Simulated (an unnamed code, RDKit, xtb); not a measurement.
# C5H4Cl2O2: which of the isomers drawn lies lowest?, part 2 of 2

Which of a sample of isomers of C5H4Cl2O2 is the most stable in the gas at 298.15 K, and what are its properties? The sample is small against all isomers, and the most stable one of this formula need not be in it.

xtb, the unnamed code and PySCF; isolated molecules. The steps go on from the part before.

## (10) c146b at MP2/def2-TZVPP

input.yaml reads:

```yaml
crystal:
  periodic: [false, false, false]
  atoms:
    - {symbol: C, position_ang: [-0.405661, -0.094224, -2.266430]}
    - {symbol: C, position_ang: [0.617570, -0.227849, -1.409227]}
    - {symbol: C, position_ang: [0.432949, -0.303960, 0.081433]}
    - {symbol: C, position_ang: [0.956798, 0.927340, 0.795868]}
    - {symbol: C, position_ang: [1.987058, -0.292533, -2.010331]}
    - {symbol: Cl, position_ang: [0.843342, 0.743146, 2.586826]}
    - {symbol: Cl, position_ang: [3.282959, -0.738941, -0.824386]}
    - {symbol: O, position_ang: [1.375027, 1.917761, 0.301116]}
    - {symbol: O, position_ang: [2.264249, -0.109718, -3.150056]}
    - {symbol: H, position_ang: [-1.437559, -0.038060, -1.911315]}
    - {symbol: H, position_ang: [-0.225240, -0.040301, -3.342101]}
    - {symbol: H, position_ang: [-0.634890, -0.393356, 0.335935]}
    - {symbol: H, position_ang: [0.934483, -1.180425, 0.516666]}
basis:
  gaussian: {orbitals: def2-TZVPP}
magnetization: {spin_polarized: false}
correlation: {method: mp2, frozen_orbitals: {C: 1, H: 0, Cl: 5, O: 1}}
```

On the command line:

```bash
$ dft run input.yaml --threads 4 --pin off --max-ram 7830MiB --events-out events.jsonl --progress --plain --runs-dir runs
```

Output:

```text
Warning: RAYON_NUM_THREADS=4 ignored (pool sized by the plan → 4); use --threads N
Functional definition: HF
  name "HF"
  exchange = exact_x
  correlation = 0
2204 factors; integrals over basis functions are off by at most 1.0e-3 eV
mean field evaluation 1: about -34293.2892 eV, gradient 5.6e1 eV
mean field evaluation 2: about -34293.7909 eV, gradient 5.7e1 eV
mean field evaluation 4: about -34300.6856 eV, gradient 6.4e0 eV
mean field evaluation 8: about -34300.8744 eV, gradient 8.5e-1 eV
mean field evaluation 16: about -34300.8809 eV, gradient 2.7e-6 eV
mean field -34300.88094810 eV, -1260.5341248707 hartree, gradient 2.7e-6 eV, S^2 0.000000; 0 other end points of the search recorded, 0 dependent functions left out; unrestricted orbitals would lower it
17 core orbitals not correlated: weight in the atoms' cores, before any rotation towards them, 1.000 or more for the frozen orbitals, at most 0.000 for the correlated occupied ones
reference -34300.88094810 eV, -1260.5341248707 hartree; 25, 25 occupied and 315, 315 virtual orbitals, 2204 factors
second order -44.33864001 eV of doubles, -0.00000000 eV of singles
Total energy: -34345.21958812 eV, -1262.1635398373 hartree
```

Run time: 13 s. Hardware: 4 threads of Arm Neoverse V2, shared host; peak memory 1.4 GiB.

## (11) c804a at CCSD(T)/def2-SVP

input.yaml reads:

```yaml
crystal:
  periodic: [false, false, false]
  atoms:
    - symbol: C
      position_ang: [0.689247, -0.446491, -1.299359]
    - symbol: C
      position_ang: [0.893376, -0.981313, 0.072739]
    - symbol: C
      position_ang: [0.247409, -2.295547, 0.409465]
    - symbol: C
      position_ang: [-0.362477, -1.034581, 0.953326]
    - symbol: C
      position_ang: [-0.146462, -0.731607, 2.392736]
    - symbol: Cl
      position_ang: [2.103733, 0.492658, -1.881906]
    - symbol: Cl
      position_ang: [-1.533607, 0.145423, 3.119940]
    - symbol: O
      position_ang: [-0.277710, -0.597971, -1.975304]
    - symbol: O
      position_ang: [0.813460, -1.017950, 3.034154]
    - symbol: H
      position_ang: [1.828071, -0.726012, 0.571614]
    - symbol: H
      position_ang: [0.786068, -2.933335, 1.113524]
    - symbol: H
      position_ang: [-0.307156, -2.797361, -0.386297]
    - symbol: H
      position_ang: [-1.288465, -0.676695, 0.503695]
basis:
  gaussian:
    orbitals: def2-SVP
correlation:
  method: ccsd_t
  frozen_orbitals: {C: 1, H: 0, Cl: 5, O: 1}
```

On the command line:

```bash
$ dft run input.yaml --threads 4 --pin off --max-ram 7830MiB --events-out events.jsonl --progress --plain --runs-dir runs
```

Output, cut to the lines that bear on the results:

```text
Warning: RAYON_NUM_THREADS=4 ignored (pool sized by the plan → 4); use --threads N
Functional definition: HF
  name "HF"
[...]
1509 factors; integrals over basis functions are off by at most 1.2e-3 eV
[...]
mean field -34281.39041735 eV, -1259.8178610768 hartree, gradient 2.2e-6 eV, S^2 0.000000; 0 other end points of the search recorded, 0 dependent functions left out
17 core orbitals not correlated: weight in the atoms' cores, before any rotation towards them, 1.000 or more for the frozen orbitals, at most 0.000 for the correlated occupied ones
reference -34281.39041735 eV, -1259.8178610768 hartree; 25, 25 occupied and 112, 112 virtual orbitals, 1509 factors
second order -35.18659199 eV of doubles, -0.00000000 eV of singles
cycle   1  -35.27143347 eV  change   -8.5e-2 eV  update   1.6e-1
[...]
cycle  10  -36.47365296 eV  change   -2.8e-5 eV  update   2.4e-5
perturbative correction -1.32760875 eV, -0.0487887215 hartree
Total energy: -34319.19167906 eV, -1261.2070318217 hartree
```

Run time: 46 s. Hardware: 4 threads of Arm Neoverse V2, shared host; peak memory 1.5 GiB.

For c146b the log finds that unrestricted Hartree-Fock orbitals lie lower, a sign to watch the closed-shell reference there.

## (12) The ranking

Energies in kcal/mol from c146b; G adds the thermal terms to the CCSD(T)/def2-SVP + MP2/def2-TZVPP - MP2/def2-SVP energy. The columns left of the relaxed level are at the tight-binding geometries.

```csv
label,SMILES,spin,GFN2-xTB,HF/STO-3G,r2SCAN-D4/def2-SVP,B3LYP-D3(BJ)/def2-SVP,HF/def2-SVP,MP2/def2-SVP,CCSD(T)/def2-SVP + MP2/def2-TZVPP - MP2/def2-SVP,G,share at equilibrium,T1
c146b,C=C(CC(=O)Cl)C(=O)Cl,singlet,0.0,0.0,0.0,0.0,0.0,0.0,0.0,0.0,95.3 %,0.015
c842a,O=C1OCC=C1C(Cl)Cl,singlet,-13.3,-23.3,2.5,4.0,-1.1,5.3,0.0,1.8,4.4 %,0.014
c137a,O=C1CC(C(Cl)Cl)=CO1,singlet,-16.0,-27.5,2.8,4.8,1.9,5.9,1.9,3.8,0.2 %,0.014
c804a,O=C(Cl)[C@@H]1C[C@H]1C(=O)Cl,singlet,-7.0,-4.8,-2.2,2.6,2.1,-1.1,2.4,4.1,0.1 %,0.015
c157b,O=C1OC=C[C@@H]1C(Cl)Cl,singlet,-10.6,-20.9,8.2,9.4,6.8,9.0,5.4,7.7,< 0.1 %,0.014
```

Lowest found: c146b, `C=C(CC(=O)Cl)C(=O)Cl`, a singlet. Bond lengths: C1–C2 1.342 Å, C2–C3 1.504 Å, C3–C4 1.517 Å, C2–C5 1.497 Å, C4–Cl6 1.804 Å, C5–Cl7 1.812 Å, C4–O8 1.183 Å, C5–O9 1.187 Å, C1–H10 1.093 Å, C1–H11 1.092 Å, C3–H12 1.101 Å, C3–H13 1.100 Å. Some angles: C1–C2–C3 123.0°, C1–C2–C5 116.5°, C3–C2–C5 120.5°, C2–C3–C4 112.5°, C3–C4–Cl6 111.3°, C3–C4–O8 127.2°, Cl6–C4–O8 121.5°, C2–C5–Cl7 113.7°, C2–C5–O9 126.3°, Cl7–C5–O9 119.9°.

```xyz
13

C    -0.4057   -0.0942   -2.2664
C     0.6176   -0.2278   -1.4092
C     0.4329   -0.3040    0.0814
C     0.9568    0.9273    0.7959
C     1.9871   -0.2925   -2.0103
Cl    0.8433    0.7431    2.5868
Cl    3.2830   -0.7389   -0.8244
O     1.3750    1.9178    0.3011
O     2.2642   -0.1097   -3.1501
H    -1.4376   -0.0381   -1.9113
H    -0.2252   -0.0403   -3.3421
H    -0.6349   -0.3934    0.3359
H     0.9345   -1.1804    0.5167
```

## (13) What came out

What follows sums up all 2 parts.

```
                                 quantity                                                                     value
                   lowest structure found                                             C=C(CC(=O)Cl)C(=O)Cl, singlet
                            next finalist                      O=C1OCC=C1C(Cl)Cl, singlet, 1.8 kcal/mol higher in G
share at equilibrium, among the finalists                                                                    95.3 %
                                   funnel  26 starts, 26 minima at GFN2-xTB, 14 screening runs, 6 relaxed, 5 ranked
```

The search ends on `C=C(CC(=O)Cl)C(=O)Cl`. The margin, 1.8 kcal/mol, is modest. The thermal terms turn the order: in electronic energy alone `O=C1OCC=C1C(Cl)Cl` is lowest. They come from GFN2-xTB, so the order rests on a rough term. With modes this soft, harmonic terms can't settle so small a difference. B3LYP-D3(BJ)/def2-SVP already puts its bonding pattern lowest among the structures in one piece; GFN2-xTB and HF/STO-3G favour the singlet O=C1CC(C(Cl)Cl)=CO1; r2SCAN-D4/def2-SVP and MP2/def2-SVP favour the singlet O=C(Cl)[C@@H]1C[C@H]1C(=O)Cl; HF/def2-SVP favours the singlet O=C1OCC=C1C(Cl)Cl. 2 minima inside the window were never screened. The search is not exhaustive (a finite list of starts, one conformer a finalist), so a lower isomer can't be ruled out. Only 12 drawn patterns were tried, so whole families of isomers are missing, and the result ranks this sample alone. The lowest isomer need not be the one that is made and kept in a bottle, which depends on barriers.
